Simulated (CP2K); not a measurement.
# PM3 run of As2 (SMILES [As]#[As])

Aim: the vertical electron affinity of As2 at PM3, from 2 runs. 

Program for the calculation: CP2K 2026.2.

3 further runs of the same task are left out: 2 that didn't finish, 1 set aside as unsound or not needed.

## 1. The molecule

As2: 2 atoms, total charge 0, spin state singlet. SMILES: `[As]#[As]`. The shape is that of a PBE0-D4/def2-TZVP optimisation.

Bond lengths: As1–As2 2.089 Å.

## 2. A single-point energy at PM3

Input file mol.inp:

```
&GLOBAL
   PROJECT_NAME mol
   RUN_TYPE ENERGY
   PRINT_LEVEL MEDIUM
&END

&FORCE_EVAL
   METHOD Quickstep
   &DFT
      CHARGE 0
      MULTIPLICITY 1
      &QS
         METHOD PM3
         EPS_DEFAULT 1.0E-10
         &SE
            &COULOMB
               CUTOFF [angstrom] 50
               RC_RANGE [angstrom] 0
            &END
            &EXCHANGE
               CUTOFF [angstrom] 50
               RC_RANGE [angstrom] 0
            &END
         &END
      &END
      # cluster boundary conditions
      &POISSON
         PERIODIC NONE
         POISSON_SOLVER ANALYTIC
      &END
      &SCF
         SCF_GUESS ATOMIC
         EPS_SCF 1.0E-06
         MAX_SCF 30
         &OT ON
            MINIMIZER DIIS
            PRECONDITIONER FULL_ALL
         &END
         &OUTER_SCF
            EPS_SCF 1.0E-06
            MAX_SCF 10
         &END
      &END
      # extra output
      &PRINT
         &MOMENTS
            PERIODIC F
            REFERENCE COM
            MAX_MOMENT 1
         &END
         &MO_CUBES
            NLUMO 3
            NHOMO -1
            WRITE_CUBE F
         &END
         &HIRSHFELD OFF
         &END
      &END
   &END
   &SUBSYS
      &CELL
         ABC [angstrom] 8 8 10.1
         PERIODIC NONE
      &END
      &COORD
         As     4.000000     4.000000     4.005495
         As     4.000000     4.000000     6.094505
      &END
   &END
&END
```

Started as:

```sh
$ OMP_NUM_THREADS=1 cp2k.psmp mol.inp > mol.out
```

Log:

```text
CP2K| version string:                                       CP2K version 2026.2
[...]
 GLOBAL| Method name                                                        CP2K
[...]
 GLOBAL| Run type                                                         ENERGY
[...]
                             - Atoms:                                          2
[...]
                             - Spherical basis functions:                      8
[...]
 Number of electrons:                                                         10
[...]
     1 OT DIIS     0.15E+00    0.0     0.34115763        -8.6344851171 -8.63E+00
[...]
    30 OT DIIS     0.15E+00    0.0     0.00000059        -9.1589650107 -7.28E-11
  *** SCF run converged in    30 steps ***
  Core-core repulsion energy [eV]:                            138.36240287105832
  Core Hamiltonian energy [eV]:                              -376.61297862863637
  Two-electron integral energy [eV]:                          -21.95507375479809
  Electronic energy [eV]:                                    -387.59051550603539
  Total energy [eV]:                                         -249.22811263497712
  Atomic reference energy [eV]:                               251.53567697620983
  Heat of formation [kcal/mol]:                                53.21370208229317
[...]
 SE_DIPOLE| Moment [Debye]         -0.00000420      -0.00000529       0.00000065
 SE_DIPOLE| Derivative [a.u.]       0.00000000       0.00000000       0.00000000
 *** WARNING in qs_scf_post_se.F:140 :: Printing of MO cube files not ***
 *** implemented for Semi-Empirical method.                           ***
 ENERGY| Total FORCE_EVAL ( QS ) energy [hartree]             -9.158965010701881
[...]
```

Wall time 0.46 s (1 thread of Arm Neoverse V1, shared host).

## 3. The doublet anion, same level

Input file mol.inp:

```
&FORCE_EVAL
  METHOD Quickstep
  &DFT
    CHARGE -1
    MULTIPLICITY 2
    SPIN_POLARIZED T
    &QS
      METHOD PM3
      EPS_DEFAULT 1.0E-10
      &SE
        &COULOMB
          CUTOFF [angstrom] 50
          RC_RANGE [angstrom] 0
        &END
        &EXCHANGE
          CUTOFF [angstrom] 50
          RC_RANGE [angstrom] 0
        &END
      &END
    &END
    &POISSON
      PERIODIC NONE
      POISSON_SOLVER ANALYTIC
    &END
    &SCF
      SCF_GUESS ATOMIC
      EPS_SCF 1.0E-06
      MAX_SCF 30
      &OT
        MINIMIZER DIIS
        PRECONDITIONER FULL_ALL
      &END
      &OUTER_SCF
        EPS_SCF 1.0E-06
        MAX_SCF 10
      &END
    &END
    &PRINT
      &MOMENTS
        PERIODIC F
        REFERENCE COM
        MAX_MOMENT 1
      &END
      &MO_CUBES
        NLUMO 3
        NHOMO -1
        WRITE_CUBE F
      &END
      &HIRSHFELD OFF
      &END
    &END
  &END
  &SUBSYS
    &CELL
      ABC 8 8 10.1
      PERIODIC NONE
    &END
    &COORD
      As     4.000000     4.000000     4.005495
      As     4.000000     4.000000     6.094505
    &END
  &END
&END
&GLOBAL
  PROJECT mol
  RUN_TYPE ENERGY
  PRINT_LEVEL MEDIUM
&END
```

Started as:

```sh
$ OMP_NUM_THREADS=1 cp2k.psmp mol.inp > mol.out
```

Log:

```text
CP2K| version string:                                       CP2K version 2026.2
[...]
 GLOBAL| Method name                                                        CP2K
[...]
 GLOBAL| Run type                                                         ENERGY
[...]
                             - Atoms:                                          2
[...]
                             - Spherical basis functions:                      8
[...]
 Number of electrons:                                                          6
[...]
     1 OT DIIS     0.15E+00    0.0     0.17597453        -8.6635018015 -8.66E+00
[...]
    23 OT DIIS     0.15E+00    0.0     0.00000076        -9.2420764536 -1.81E-09
  *** SCF run converged in    23 steps ***
  Core-core repulsion energy [eV]:                            138.36240287105832
  Core Hamiltonian energy [eV]:                              -410.21824454380811
  Two-electron integral energy [eV]:                           40.73230332260910
  Electronic energy [eV]:                                    -389.85209288250354
  Total energy [eV]:                                         -251.48969001144525
  Atomic reference energy [eV]:                               251.53567697620983
  Heat of formation [kcal/mol]:                                 1.06048468461962
[...]
 SE_DIPOLE| Moment [Debye]          0.00000203       0.00001224      -0.06886540
 SE_DIPOLE| Derivative [a.u.]       0.00000000       0.00000000       0.00000000
 *** WARNING in qs_scf_post_se.F:140 :: Printing of MO cube files not ***
 *** implemented for Semi-Empirical method.                           ***
 ENERGY| Total FORCE_EVAL ( QS ) energy [hartree]             -9.242076453632896
[...]
```

Wall time 1.8 s (1 thread of Arm Neoverse V1, shared host).

## 4. What came out

Level: PM3.

```
                                         quantity          value
                        singlet As2: total energy    -9.15897 Eh
                       singlet As2: dipole moment         0.00 D
                   singlet As2: heat of formation  53.2 kcal/mol
                      doublet anion: total energy    -9.24208 Eh
                 doublet anion: heat of formation   1.1 kcal/mol
vertical electron affinity (to the doublet anion)       2.262 eV
```

At fixed nuclei the extra electron is bound by 2.26 eV (218 kJ/mol). A minimal valence basis can't be trusted even for the sign of an electron affinity.
